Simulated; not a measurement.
# WO: magnetic states, part 3 of 3

This session on WO sets out to relax the cell, then find which magnetic order is lowest.

DFT PBE, scalar-relativistic, plane waves, PAW.

**4. Full relaxation**

The input, input.yaml:

```yaml
crystal:
  lattice:
    - [0.0, 2.3471523599, 2.3471523599]
    - [2.3471523599, 0.0, 2.3471523599]
    - [2.3471523599, 2.3471523599, 0.0]
  atoms:
    - { symbol: W, position: [0.0, 0.0, 0.0] }
    - { symbol: O, position: [0.25, 0.25, 0.25] }
basis:
  ecutwfc: 420
kpoints:
  mp_grid: { grid: [16, 16, 16] }
hamiltonian:
  xc: pbe
scf:
  occupations: { method: gaussian, width: 0.1 }
output:
  forces: true
  stress: true
  eigenvalues: true
relax:
  adjacent_minimum: "off"
  f_tol: 0.01
  max_steps: 80
  cell: { stress_tol: 0.05 }
```

Run with:

```
> dft run input.yaml --threads 1 --pin off --max-ram 2560MiB --backend cpu --events-out ev --progress --plain --runs-dir out
```

Output, shortened:

```text
Warning: RAYON_NUM_THREADS=1 ignored (pool sized by the plan → 1); use --threads N
[...]
Pseudopotentials: kind: paw
Pseudopotential: W, paw, valence charge 14, recommended cutoff 420 eV (normal), W.paw
Pseudopotential: O, paw, valence charge 6, recommended cutoff 420 eV (normal), O.paw
Functional definition: PBE
[...]
Crystal: 2 atoms, lattice volume = 25.862 Å³
[...]
  F+E_penalty+E_count = -10950.06118174 eV   max|allowed force component| = 1.874e-16 eV/Å   (the final SCF, on the basis selected at the relaxed cell)
  cell:  # Å, volume = 25.9054 Å³
    - [7.006136545231433e-35, 2.348480227083731, 2.348480227083731]
    - [2.348480227083731, -1.0254436216202375e-33, 2.348480227083731]
    - [2.348480227083731, 2.348480227083731, -1.1528279224426272e-33]
  atoms:
    - { symbol: W, position: [3.7116566788128327e-34, -3.720203959593058e-34, -2.8441076796199657e-34] }
    - { symbol: O, position: [0.25, 0.25, 0.25] }
```

Wall time 43 s (1 thread of Intel Xeon at 2.50GHz (Skylake/Cascade Lake), shared host); peak memory 0.39 GiB.

Relaxation path:

```csv
step,energy from step 1 (eV/cell),largest force component (eV/Å),pressure (GPa),volume (Å³)
1,0.0000,0.0000,0.38,25.86
2,0.0001,0.0000,-0.04,25.91
3,0.0000,0.0000,-0.04,25.91
```

Step 1 is the start. Step 3 repeats the geometry before it on a plane-wave basis chosen anew for that cell, so its energy need not be comparable with the rows above.

Lengths and angles in the start's conventional setting:

|  | before | after | change |
| --- | --- | --- | --- |
| a (Å) | 4.694 | 4.697 | +0.1 % |
| b (Å) | 4.694 | 4.697 | +0.1 % |
| c (Å) | 4.694 | 4.697 | +0.1 % |
| volume (Å³/atom) | 12.93 | 12.95 | +0.2 % |
| shortest distance (Å) | 2.033 | 2.034 | +0.1 % |
| space group (0.01 Å) | F-43m | F-43m | same |

Forces and stress were held to the start's 24 operations: a distortion of lower symmetry was not tested.

**5. Magnetic start: large parallel starting moments**

The input, input.yaml:

```yaml
crystal:
  lattice:
    - [0.0, 2.3484802271, 2.3484802271]
    - [2.3484802271, 0.0, 2.3484802271]
    - [2.3484802271, 2.3484802271, 0.0]
  atoms:
    - { symbol: W, position: [0.0, 0.0, 0.0], spin: 2.5 }
    - { symbol: O, position: [0.25, 0.25, 0.25] }
basis:
  ecutwfc: 420
kpoints:
  mp_grid: { grid: [16, 16, 16] }
hamiltonian:
  xc: pbe
scf:
  occupations: { method: gaussian, width: 0.1 }
  lower_state_search: "off"
output:
  forces: true
  stress: true
  eigenvalues: true
  populations: true
magnetization:
  spin_polarized: true
```

Run with:

```
> dft run input.yaml --threads 1 --pin off --max-ram 2560MiB --backend cpu --events-out ev --progress --plain --runs-dir out
```

Output, shortened:

```text
Warning: RAYON_NUM_THREADS=1 ignored (pool sized by the plan → 1); use --threads N
[...]
[... 4 set-up lines as earlier in the session ...]
[...]
Crystal: 2 atoms, lattice volume = 25.905 Å³
Basis set: ecut = 420 eV, 531 PW (Γ), exchange–correlation on 48×48×48 points (8 copies of the dense FFT grid, shifted against one another)
[...]
WARN: the starting moments were not kept: the SCF closed with an absolute magnetisation of 1.7e-6 μB, where they sum to 2.5 μB in size (1 site). That is at most 0.1 of that sum. Measured as dr2_m measures the in/out step, that magnetisation stands 7.2e-13 eV from none, at or under the [...]
--- Stress (GPa, compression-positive) ---
       -0.035394      -0.000000       0.000000
        0.000000      -0.035394      -0.000000
       -0.000000      -0.000000      -0.035394
  P = ⅓ Tr σ = -0.0354 GPa (-0.354 kbar)
--- Band table (eV; the first three rows and the last of 290) ---
  k-point 0 ↑: bands = ["-58.3235", "-22.4558", "-22.4558", "-22.4558", "-5.3439", "8.2965", "8.2965", "8.2965", "13.9732", "16.5509", "16.5509", "20.5770", "20.5770", "20.5770", "30.1668", "30.1668"]
[...]
--- Löwdin populations: 2 sites ---
  site symbol       q [e]    m [muB]
     0      W     13.2721     0.0000
     1      O      6.5579     0.0000
  spilling = 0.008497 (of n_electrons = 20.000000)
```

It took 44 s on 1 thread of Intel Xeon at 2.50GHz (Skylake/Cascade Lake), shared host; peak memory 0.43 GiB.

This run gives -5475.0281 eV/atom at zero smearing, pressure -0.04 GPa and no gap on the mesh. The moments have vanished. The log warns that the starting moments were lost.

**6. Magnetic start: antiferromagnetic, doubled cell, propagation vector (0, 0, 1/2)**

The input, input.yaml:

```yaml
crystal:
  lattice:
    - [0.0, 2.3484802271, 2.3484802271]
    - [2.3484802271, 0.0, 2.3484802271]
    - [4.6969604542, 4.6969604542, 0.0]
  atoms:
    - { symbol: W, position: [0.0, 1.0, 1.0], spin: 1.0 }
    - { symbol: O, position: [0.25, 0.25, 0.125] }
    - { symbol: W, position: [0.0, 1.0, 0.5], spin: -1.0 }
    - { symbol: O, position: [0.25, 0.25, 0.625] }
basis:
  ecutwfc: 420
kpoints:
  mp_grid: { grid: [16, 16, 8] }
hamiltonian:
  xc: pbe
scf:
  occupations: { method: gaussian, width: 0.1 }
  lower_state_search: "off"
output:
  forces: true
  stress: true
  eigenvalues: true
  populations: true
magnetization:
  spin_polarized: true
```

Run with:

```
> dft run input.yaml --threads 1 --pin off --max-ram 2560MiB --backend cpu --events-out ev --progress --plain --runs-dir out
```

Output, shortened:

```text
Warning: RAYON_NUM_THREADS=1 ignored (pool sized by the plan → 1); use --threads N
[...]
[... 4 set-up lines as earlier in the session ...]
[...]
Crystal: 4 atoms, lattice volume = 51.811 Å³
Basis set: ecut = 420 eV, 1033 PW (Γ), exchange–correlation on 48×48×90 points (8 copies of the dense FFT grid, shifted against one another)
[...]
WARN: the starting moments were not kept: the SCF closed with an absolute magnetisation of 1.0e-4 μB, where they sum to 2 μB in size (2 sites). That is at most 0.1 of that sum. Measured as dr2_m measures the in/out step, that magnetisation stands 1.3e-9 eV from none, at or under the [...]
  atom   3  W      0.00000576     0.00000576    -0.00000576
  atom   4  O     -0.00000633    -0.00000633     0.00000633
[...]
--- Stress (GPa, compression-positive) ---
       -0.035373      -0.000017       0.000017
       -0.000017      -0.035373       0.000017
        0.000017       0.000017      -0.035373
  P = ⅓ Tr σ = -0.0354 GPa (-0.354 kbar)
--- Band table (eV; the first three rows and the last of 426) ---
[... band rows left out ...]
[...]
--- Löwdin populations: 4 sites ---
  site symbol       q [e]    m [muB]
     0      W     13.2722     0.0001
     1      O      6.5579     0.0000
     2      W     13.2721    -0.0000
     3      O      6.5579    -0.0000
  spilling = 0.008497 (of n_electrons = 40.000000)
```

Wall time 3.7 min (1 thread of Intel Xeon at 2.50GHz (Skylake/Cascade Lake), shared host); peak memory 0.75 GiB.

Read-out: -5475.0281 eV/atom at zero smearing, pressure -0.04 GPa and no gap on the mesh. The moments have vanished. The log warns that the starting moments were lost.

**7. The magnetic starts in order of energy**

All runs keep the base geometry. A propagation vector, in units of the reciprocal vectors, doubles the cell. Energies are extrapolated to zero smearing. The moments by site are integrated in spheres around the atoms, sized by the neighbour distance.

```tsv
start	ends	energy above the lowest (meV/atom)	site moments (μB)	gap on the mesh (eV)	pressure (GPa)	CPU time
no spin	non-magnetic (imposed)	0.00	none	metal	0.0	43 s
large parallel starting moments	non-magnetic	0.00	none over 0.05	metal	0.0	44 s
antiferromagnetic, doubled cell, propagation vector (0, 0, 1/2)	non-magnetic	0.00	none over 0.05	metal	0.0	3.7 min
```

**8. Results**

This closing draws on all 3 parts. Changes of volume or cell count from the first structure of part 1.

| quantity | value |
| --- | --- |
| relaxed cell (conventional) | a = 4.697 Å, b = 4.697 Å, c = 4.697 Å, α = 90.00°, β = 90.00°, γ = 90.00° |
| space group (0.01 Å) | F-43m (No. 216) |
| volume | 12.95 Å³/atom |
| formation energy (elements from runs with the same settings, not shown) | -0.13 eV/atom |
| magnetic state | non-magnetic from all starts in the table |

What this shows: The volume changed by +25 %, so the start was far from this level's equilibrium or the structure changed its character. All starts in the table end without moments: as far as tried, the cell is non-magnetic at this level. Spin-orbit coupling is left out for W.
